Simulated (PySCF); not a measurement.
# 2,2,2-trifluoroethyl methyl ether (C3H5F3O): core binding energies at several levels of theory, part 2 of 3

PySCF 2.14.0. Atoms count from 0. The steps go on from the part before.

### Step 6. X-ray photoelectron lines: PBE, X2C

What the job is given:

```
{"job": {"kind": "xps", "xc": "PBE"}, "charge": 0, "multiplicity": 1}
C      1.716548    -0.069372    -0.172751
O      0.572319    -0.014829    -0.983694
C     -0.547270     0.556834    -0.405509
C     -1.376341    -0.422265     0.405859
F     -2.458893     0.197645     0.887105
F     -0.697196    -0.915218     1.449373
F     -1.783870    -1.454386    -0.328405
H      2.546708    -0.406706    -0.807829
H      1.607579    -0.771760     0.670524
H      1.969190     0.928656     0.234087
H     -0.301509     1.409787     0.256178
H     -1.199863     0.927485    -1.211243
```

Method: delta-SCF UKS PBE, pcX-2 on the ionised atom, pcseg-1 elsewhere, spin-free X2C.

The log of the run:

```text
ground state, core basis on atom 0 (C), 154 functions
  cycle   1  E = -491.68597451  |g| = 9.02e-01
  cycle   2  E = -491.25556085  |g| = 1.81e+00
  cycle   3  E = -491.82907013  |g| = 1.44e-01
  cycle   4  E = -491.83195947  |g| = 8.56e-02
  cycle   5  E = -491.83318794  |g| = 1.90e-02
  cycle   6  E = -491.83325088  |g| = 6.86e-03
  cycle   7  E = -491.83325998  |g| = 8.51e-04
  cycle   8  E = -491.83326031  |g| = 3.73e-04
  E(ground) = -491.83318770 Eh
hole in C 1s of atom 0
  cycle   1  E = -480.57497646  |g| = 1.51e+00
  cycle   2  E = -479.35244176  |g| = 2.18e+00
  cycle   3  E = -481.05401641  |g| = 3.80e-01
  cycle   4  E = -481.10378383  |g| = 1.63e-01
  cycle   5  E = -481.11287672  |g| = 7.07e-02
  cycle   6  E = -481.11466543  |g| = 2.02e-02
  cycle   7  E = -481.11480577  |g| = 4.21e-03
  cycle   8  E = -481.11481160  |g| = 1.33e-03
  cycle   9  E = -481.11481172  |g| = 5.42e-04
  cycle  10  E = -481.11481244  |g| = 2.99e-04
  E(ion) = -481.11483608 Eh   <S^2> = 0.7619   hole on atom = 1.000   binding energy = 291.661 eV
ground state, core basis on atom 1 (O), 154 functions
  cycle   1  E = -491.86120329  |g| = 1.13e-01
  cycle   2  E = -491.86086467  |g| = 5.23e-02
  cycle   3  E = -491.86041176  |g| = 7.39e-02
  cycle   4  E = -491.86132668  |g| = 3.79e-03
  cycle   5  E = -491.86132809  |g| = 1.08e-03
  cycle   6  E = -491.86132866  |g| = 2.51e-04
  E(ground) = -491.86124498 Eh
hole in O 1s of atom 1
  cycle   1  E = -471.27003083  |g| = 2.25e+00
  cycle   2  E = -470.26424724  |g| = 2.59e+00
  cycle   3  E = -471.96834553  |g| = 5.77e-01
  cycle   4  E = -472.01316774  |g| = 4.52e-01
  cycle   5  E = -472.07661980  |g| = 1.09e-01
  cycle   6  E = -472.08040798  |g| = 2.41e-02
  cycle   7  E = -472.08062051  |g| = 6.90e-03
  cycle   8  E = -472.08063509  |g| = 2.73e-03
  cycle   9  E = -472.08063843  |g| = 5.47e-04
  cycle  10  E = -472.08063842  |g| = 1.75e-04
  E(ion) = -472.08050048 Eh   <S^2> = 0.7567   hole on atom = 1.000   binding energy = 538.261 eV
ground state, core basis on atom 2 (C), 154 functions
  cycle   1  E = -491.83511376  |g| = 8.58e-02
  cycle   2  E = -491.83389864  |g| = 9.50e-02
  cycle   3  E = -491.83523008  |g| = 4.10e-02
  cycle   4  E = -491.83552123  |g| = 8.20e-03
  cycle   5  E = -491.83553551  |g| = 9.47e-04
  cycle   6  E = -491.83553642  |g| = 3.72e-04
  E(ground) = -491.83533380 Eh
hole in C 1s of atom 2
  cycle   1  E = -480.55342204  |g| = 1.52e+00
  cycle   2  E = -479.07851748  |g| = 2.37e+00
  cycle   3  E = -481.01504593  |g| = 4.61e-01
  cycle   4  E = -481.06161379  |g| = 3.23e-01
  cycle   5  E = -481.09478065  |g| = 7.27e-02
  cycle   6  E = -481.09658250  |g| = 2.35e-02
  cycle   7  E = -481.09680633  |g| = 5.56e-03
  cycle   8  E = -481.09681580  |g| = 2.56e-03
  cycle   9  E = -481.09681810  |g| = 7.65e-04
  cycle  10  E = -481.09681810  |g| = 2.20e-04
  E(ion) = -481.09660863 Eh   <S^2> = 0.7615   hole on atom = 1.000   binding energy = 292.216 eV
ground state, core basis on atom 3 (C), 154 functions
  cycle   1  E = -491.84414175  |g| = 8.34e-02
  cycle   2  E = -491.84362683  |g| = 6.98e-02
  cycle   3  E = -491.84423379  |g| = 3.86e-02
  cycle   4  E = -491.84446813  |g| = 7.63e-03
  cycle   5  E = -491.84447958  |g| = 9.59e-04
  cycle   6  E = -491.84447903  |g| = 2.46e-04
  E(ground) = -491.84435854 Eh
hole in C 1s of atom 3
  cycle   1  E = -480.40458480  |g| = 1.52e+00
  cycle   2  E = -472.52886134  |g| = 3.85e+00
  cycle   3  E = -480.51390966  |g| = 9.87e-01
  cycle   4  E = -480.79884879  |g| = 6.16e-01
  cycle   5  E = -480.92121824  |g| = 1.69e-01
  cycle   6  E = -480.92767161  |g| = 1.02e-01
  cycle   7  E = -480.93140063  |g| = 2.72e-02
  cycle   8  E = -480.93163850  |g| = 6.66e-03
  cycle   9  E = -480.93165980  |g| = 1.63e-03
  cycle  10  E = -480.93166036  |g| = 7.92e-04
  cycle  11  E = -480.93166143  |g| = 1.98e-04
  E(ion) = -480.93155183 Eh   <S^2> = 0.7622   hole on atom = 1.000   binding energy = 296.953 eV
ground state, core basis on atom 4 (F), 154 functions
  cycle   1  E = -491.88180358  |g| = 1.40e-01
  cycle   2  E = -491.88100399  |g| = 8.77e-02
  cycle   3  E = -491.88100125  |g| = 8.85e-02
  cycle   4  E = -491.88210638  |g| = 4.88e-03
  cycle   5  E = -491.88211086  |g| = 1.75e-03
  cycle   6  E = -491.88211233  |g| = 2.35e-04
  E(ground) = -491.88188694 Eh
hole in F 1s of atom 4
  cycle   1  E = -465.52690732  |g| = 2.61e+00
  cycle   2  E = -463.63190827  |g| = 2.88e+00
  cycle   3  E = -465.67436906  |g| = 1.33e+00
  cycle   4  E = -466.35713543  |g| = 4.49e-01
  cycle   5  E = -466.40680908  |g| = 2.04e-01
  cycle   6  E = -466.42045675  |g| = 6.03e-02
  cycle   7  E = -466.42179530  |g| = 1.74e-02
  cycle   8  E = -466.42188619  |g| = 5.85e-03
  cycle   9  E = -466.42189727  |g| = 1.67e-03
  cycle  10  E = -466.42189888  |g| = 3.36e-04
  E(ion) = -466.42170070 Eh   <S^2> = 0.7547   hole on atom = 1.000   binding energy = 692.807 eV
```

It took 38 s on 1 thread of Arm Neoverse N1, shared host; peak memory 0.55 GiB.

The holes in one table. −ε is the ground-state orbital energy:

```
     hole  stands for                environment  ΔSCF (eV)  −ε (eV)   ⟨S²⟩
C1s on C0          C0  methyl carbon bonded to O     291.66    270.5  0.762
O1s on O1          O1               ether oxygen     538.26    511.3  0.757
C1s on C2          C2        sp3 CH2 bonded to O     292.22    271.1  0.762
C1s on C3          C3                 CF3 carbon     296.95    275.4  0.762
F1s on F4  F4, F5, F6    fluorine of a CF3 group     692.81    661.5  0.755
```

Each hole run stands for the others of its class of like atoms.

### Step 7. X-ray photoelectron lines: HF, X2C

Settings changed since step 6:

```diff
@@ -1,2 +1,2 @@
-{"job": {"kind": "xps", "xc": "PBE"}, "charge": 0, "multiplicity": 1}
+{"job": {"kind": "xps", "xc": "HF"}, "charge": 0, "multiplicity": 1}
 C      1.716548    -0.069372    -0.172751
```

Level: delta-SCF UKS HF, pcX-2 on the ionised atom, pcseg-1 elsewhere, spin-free X2C.

The log of the run:

```text
ground state, core basis on atom 0 (C), 154 functions
  cycle   1  E = -489.70457844  |g| = 9.89e-01
  cycle   2  E = -489.85400029  |g| = 5.82e-01
  cycle   3  E = -489.91190404  |g| = 7.54e-02
  cycle   4  E = -489.91350575  |g| = 2.17e-02
  cycle   5  E = -489.91365462  |g| = 4.50e-03
  cycle   6  E = -489.91366257  |g| = 1.85e-03
  cycle   7  E = -489.91366354  |g| = 4.70e-04
  E(ground) = -489.91366354 Eh
hole in C 1s of atom 0
  cycle   1  E = -478.61978835  |g| = 1.48e+00
  cycle   2  E = -478.97591776  |g| = 7.48e-01
  cycle   3  E = -479.15054371  |g| = 1.19e-01
  cycle   4  E = -479.15602356  |g| = 3.65e-02
  cycle   5  E = -479.15681185  |g| = 1.82e-02
  cycle   6  E = -479.15739377  |g| = 1.11e-02
  cycle   7  E = -479.15773717  |g| = 4.45e-03
  cycle   8  E = -479.15778880  |g| = 1.81e-03
  cycle   9  E = -479.15779541  |g| = 9.18e-04
  cycle  10  E = -479.15779697  |g| = 5.07e-04
  cycle  11  E = -479.15779750  |g| = 2.08e-04
  E(ion) = -479.15779750 Eh   <S^2> = 0.7951   hole on atom = 1.000   binding energy = 292.682 eV
ground state, core basis on atom 1 (O), 154 functions
  cycle   1  E = -489.94604242  |g| = 3.68e-02
  cycle   2  E = -489.94615556  |g| = 7.10e-03
  cycle   3  E = -489.94616320  |g| = 3.99e-03
  cycle   4  E = -489.94616583  |g| = 4.57e-04
  E(ground) = -489.94616583 Eh
hole in O 1s of atom 1
  cycle   1  E = -469.34601021  |g| = 2.20e+00
  cycle   2  E = -469.85875439  |g| = 1.17e+00
  cycle   3  E = -470.15046562  |g| = 1.12e-01
  cycle   4  E = -470.15408891  |g| = 2.27e-02
  cycle   5  E = -470.15445331  |g| = 1.25e-02
  cycle   6  E = -470.15461152  |g| = 5.52e-03
  cycle   7  E = -470.15464664  |g| = 2.05e-03
  cycle   8  E = -470.15465109  |g| = 6.25e-04
  cycle   9  E = -470.15465158  |g| = 1.85e-04
  E(ion) = -470.15465158 Eh   <S^2> = 0.7695   hole on atom = 1.000   binding energy = 538.555 eV
ground state, core basis on atom 2 (C), 154 functions
  cycle   1  E = -489.91784009  |g| = 4.46e-02
  cycle   2  E = -489.91806816  |g| = 2.34e-02
  cycle   3  E = -489.91816153  |g| = 3.90e-03
  cycle   4  E = -489.91816489  |g| = 4.75e-04
  E(ground) = -489.91816489 Eh
hole in C 1s of atom 2
  cycle   1  E = -478.59353741  |g| = 1.49e+00
  cycle   2  E = -478.93685804  |g| = 7.79e-01
  cycle   3  E = -479.12587867  |g| = 1.31e-01
  cycle   4  E = -479.13238748  |g| = 3.90e-02
  cycle   5  E = -479.13324241  |g| = 1.84e-02
  cycle   6  E = -479.13378821  |g| = 1.11e-02
  cycle   7  E = -479.13410940  |g| = 4.71e-03
  cycle   8  E = -479.13416758  |g| = 1.67e-03
  cycle   9  E = -479.13417319  |g| = 7.56e-04
  cycle  10  E = -479.13417409  |g| = 4.21e-04
  E(ion) = -479.13417409 Eh   <S^2> = 0.7928   hole on atom = 1.000   binding energy = 293.447 eV
ground state, core basis on atom 3 (C), 154 functions
  cycle   1  E = -489.92961496  |g| = 4.42e-02
  cycle   2  E = -489.92985904  |g| = 1.24e-02
  cycle   3  E = -489.92988093  |g| = 5.10e-03
  cycle   4  E = -489.92988566  |g| = 7.87e-04
  cycle   5  E = -489.92988585  |g| = 2.81e-04
  E(ground) = -489.92988585 Eh
hole in C 1s of atom 3
  cycle   1  E = -478.41904619  |g| = 1.48e+00
  cycle   2  E = -478.69076100  |g| = 9.12e-01
  cycle   3  E = -478.92496380  |g| = 1.98e-01
  cycle   4  E = -478.93863610  |g| = 4.62e-02
  cycle   5  E = -478.93996271  |g| = 2.20e-02
  cycle   6  E = -478.94073433  |g| = 1.43e-02
  cycle   7  E = -478.94123231  |g| = 8.86e-03
  cycle   8  E = -478.94145054  |g| = 3.47e-03
  cycle   9  E = -478.94148046  |g| = 9.94e-04
  cycle  10  E = -478.94148182  |g| = 4.99e-04
  E(ion) = -478.94148182 Eh   <S^2> = 0.8081   hole on atom = 1.000   binding energy = 299.010 eV
ground state, core basis on atom 4 (F), 154 functions
  cycle   1  E = -489.96756401  |g| = 4.12e-02
  cycle   2  E = -489.96767967  |g| = 1.00e-02
  cycle   3  E = -489.96769243  |g| = 5.02e-03
  cycle   4  E = -489.96769597  |g| = 6.37e-04
  cycle   5  E = -489.96769616  |g| = 1.87e-04
  E(ground) = -489.96769616 Eh
hole in F 1s of atom 4
  cycle   1  E = -463.60099096  |g| = 2.56e+00
  cycle   2  E = -464.25833203  |g| = 1.16e+00
  cycle   3  E = -464.47708332  |g| = 9.42e-02
  cycle   4  E = -464.47931721  |g| = 2.93e-02
  cycle   5  E = -464.47964710  |g| = 1.26e-02
  cycle   6  E = -464.47975334  |g| = 3.96e-03
  cycle   7  E = -464.47976564  |g| = 1.26e-03
  cycle   8  E = -464.47976726  |g| = 5.27e-04
  cycle   9  E = -464.47976762  |g| = 2.43e-04
  E(ion) = -464.47976762 Eh   <S^2> = 0.7615   hole on atom = 1.000   binding energy = 693.562 eV
```

It took 44 s on 1 thread of Arm Neoverse N1, shared host; peak memory 0.53 GiB.

The holes in one table. −ε is the ground-state orbital energy:

```
     hole  stands for                environment  ΔSCF (eV)  −ε (eV)   ⟨S²⟩
C1s on C0          C0  methyl carbon bonded to O     292.68    307.3  0.795
O1s on O1          O1               ether oxygen     538.55    560.5  0.769
C1s on C2          C2        sp3 CH2 bonded to O     293.45    308.2  0.793
C1s on C3          C3                 CF3 carbon     299.01    313.2  0.808
F1s on F4  F4, F5, F6    fluorine of a CF3 group     693.56    717.5  0.761
```

Each hole run stands for the others of its class of like atoms.

### Step 8. X-ray photoelectron lines: SCAN, X2C

Settings changed since step 7:

```diff
@@ -1,2 +1,2 @@
-{"job": {"kind": "xps", "xc": "HF"}, "charge": 0, "multiplicity": 1}
+{"job": {"kind": "xps", "basis": "pcX-1"}, "charge": 0, "multiplicity": 1}
 C      1.716548    -0.069372    -0.172751
```

With the program's defaults for keys left out, this is: delta-SCF UKS SCAN, pcX-1 on the ionised atom, pcseg-1 elsewhere, spin-free X2C.

The log of the run:

```text
ground state, core basis on atom 0 (C), 133 functions
  cycle   1  E = -492.04018431  |g| = 8.87e-01
  cycle   2  E = -491.76434025  |g| = 1.55e+00
  cycle   3  E = -492.17455441  |g| = 1.04e-01
  cycle   4  E = -492.17616080  |g| = 6.01e-02
  cycle   5  E = -492.17680618  |g| = 1.46e-02
  cycle   6  E = -492.17683836  |g| = 5.25e-03
  cycle   7  E = -492.17684603  |g| = 9.96e-04
  cycle   8  E = -492.17684504  |g| = 4.80e-04
  E(ground) = -492.17551770 Eh
hole in C 1s of atom 0
  cycle   1  E = -480.88152307  |g| = 1.49e+00
  cycle   2  E = -480.13777129  |g| = 1.86e+00
  cycle   3  E = -481.37091871  |g| = 3.66e-01
  cycle   4  E = -481.41190590  |g| = 1.61e-01
  cycle   5  E = -481.42108753  |g| = 6.10e-02
  cycle   6  E = -481.42243847  |g| = 1.71e-02
  cycle   7  E = -481.42256067  |g| = 4.91e-03
  cycle   8  E = -481.42257804  |g| = 2.98e-03
  cycle   9  E = -481.42258484  |g| = 1.83e-03
  cycle  10  E = -481.42258626  |g| = 7.06e-04
  cycle  11  E = -481.42258628  |g| = 2.37e-04
  E(ion) = -481.42074480 Eh   <S^2> = 0.7722   hole on atom = 1.000   binding energy = 292.652 eV
ground state, core basis on atom 1 (O), 133 functions
  cycle   1  E = -492.17792620  |g| = 4.09e-02
  cycle   2  E = -492.17771920  |g| = 4.59e-02
  cycle   3  E = -492.17825360  |g| = 4.37e-03
  cycle   4  E = -492.17825565  |g| = 3.06e-03
  cycle   5  E = -492.17825622  |g| = 4.16e-04
  E(ground) = -492.17520411 Eh
hole in O 1s of atom 1
  cycle   1  E = -471.55852647  |g| = 2.22e+00
  cycle   2  E = -471.00810668  |g| = 2.23e+00
  cycle   3  E = -472.28479660  |g| = 4.89e-01
  cycle   4  E = -472.33261737  |g| = 2.84e-01
  cycle   5  E = -472.35675233  |g| = 7.61e-02
  cycle   6  E = -472.35855752  |g| = 1.38e-02
  cycle   7  E = -472.35861466  |g| = 6.38e-03
  cycle   8  E = -472.35862579  |g| = 2.63e-03
  cycle   9  E = -472.35862919  |g| = 6.95e-04
  cycle  10  E = -472.35862812  |g| = 2.37e-04
  E(ion) = -472.35737148 Eh   <S^2> = 0.7609   hole on atom = 1.000   binding energy = 539.271 eV
ground state, core basis on atom 2 (C), 133 functions
  cycle   1  E = -492.17709859  |g| = 3.32e-02
  cycle   2  E = -492.17695064  |g| = 3.97e-02
  cycle   3  E = -492.17730256  |g| = 4.70e-03
  cycle   4  E = -492.17730558  |g| = 3.68e-03
  cycle   5  E = -492.17730657  |g| = 4.86e-04
  E(ground) = -492.17601649 Eh
hole in C 1s of atom 2
  cycle   1  E = -480.85355599  |g| = 1.51e+00
  cycle   2  E = -479.88206173  |g| = 2.04e+00
  cycle   3  E = -481.32831091  |g| = 4.38e-01
  cycle   4  E = -481.37658541  |g| = 2.56e-01
  cycle   5  E = -481.39767111  |g| = 5.82e-02
  cycle   6  E = -481.39878244  |g| = 1.94e-02
  cycle   7  E = -481.39893990  |g| = 6.12e-03
  cycle   8  E = -481.39895802  |g| = 3.79e-03
  cycle   9  E = -481.39896695  |g| = 1.67e-03
  cycle  10  E = -481.39897043  |g| = 6.22e-04
  cycle  11  E = -481.39896962  |g| = 2.83e-04
  E(ion) = -481.39851610 Eh   <S^2> = 0.7718   hole on atom = 1.000   binding energy = 293.271 eV
ground state, core basis on atom 3 (C), 133 functions
  cycle   1  E = -492.17531490  |g| = 4.73e-02
  cycle   2  E = -492.17499157  |g| = 6.07e-02
  cycle   3  E = -492.17576256  |g| = 5.62e-03
  cycle   4  E = -492.17576640  |g| = 4.38e-03
  cycle   5  E = -492.17576751  |g| = 4.77e-04
  E(ground) = -492.17375365 Eh
hole in C 1s of atom 3
  cycle   1  E = -480.68424408  |g| = 1.50e+00
  cycle   2  E = -473.49034336  |g| = 3.58e+00
  cycle   3  E = -480.83226125  |g| = 9.38e-01
  cycle   4  E = -481.10761746  |g| = 5.38e-01
  cycle   5  E = -481.20311261  |g| = 1.51e-01
  cycle   6  E = -481.20840812  |g| = 8.36e-02
  cycle   7  E = -481.21093223  |g| = 2.43e-02
  cycle   8  E = -481.21111425  |g| = 7.46e-03
  cycle   9  E = -481.21114173  |g| = 1.79e-03
  cycle  10  E = -481.21114526  |g| = 1.11e-03
  cycle  11  E = -481.21114563  |g| = 4.36e-04
  E(ion) = -481.21242266 Eh   <S^2> = 0.7708   hole on atom = 1.000   binding energy = 298.273 eV
ground state, core basis on atom 4 (F), 133 functions
  cycle   1  E = -492.17535926  |g| = 4.57e-02
  cycle   2  E = -492.17512494  |g| = 5.16e-02
  cycle   3  E = -492.17560486  |g| = 1.24e-02
  cycle   4  E = -492.17562182  |g| = 4.26e-03
  cycle   5  E = -492.17562616  |g| = 6.39e-04
  cycle   6  E = -492.17562622  |g| = 2.32e-04
  E(ground) = -492.17650153 Eh
hole in F 1s of atom 4
  cycle   1  E = -465.78970756  |g| = 2.57e+00
  cycle   2  E = -464.40616319  |g| = 2.60e+00
  cycle   3  E = -466.07663773  |g| = 1.16e+00
  cycle   4  E = -466.60732896  |g| = 3.76e-01
  cycle   5  E = -466.64484590  |g| = 1.58e-01
  cycle   6  E = -466.65310021  |g| = 4.22e-02
  cycle   7  E = -466.65379793  |g| = 1.05e-02
  cycle   8  E = -466.65382893  |g| = 5.07e-03
  cycle   9  E = -466.65383694  |g| = 1.40e-03
  cycle  10  E = -466.65383780  |g| = 4.90e-04
  E(ion) = -466.66192305 Eh   <S^2> = 0.7573   hole on atom = 1.000   binding energy = 694.287 eV
```

Run time: 48 s. Hardware: 1 thread of Arm Neoverse N1, shared host; peak memory 0.53 GiB.

The holes in one table. −ε is the ground-state orbital energy:

```
     hole  stands for                environment  ΔSCF (eV)  −ε (eV)   ⟨S²⟩
C1s on C0          C0  methyl carbon bonded to O     292.65    275.0  0.772
O1s on O1          O1               ether oxygen     539.27    517.1  0.761
C1s on C2          C2        sp3 CH2 bonded to O     293.27    275.8  0.772
C1s on C3          C3                 CF3 carbon     298.27    280.3  0.771
F1s on F4  F4, F5, F6    fluorine of a CF3 group     694.29    667.5  0.757
```

Each hole run stands for the others of its class of like atoms.

(Continued in part 3 of 3.)
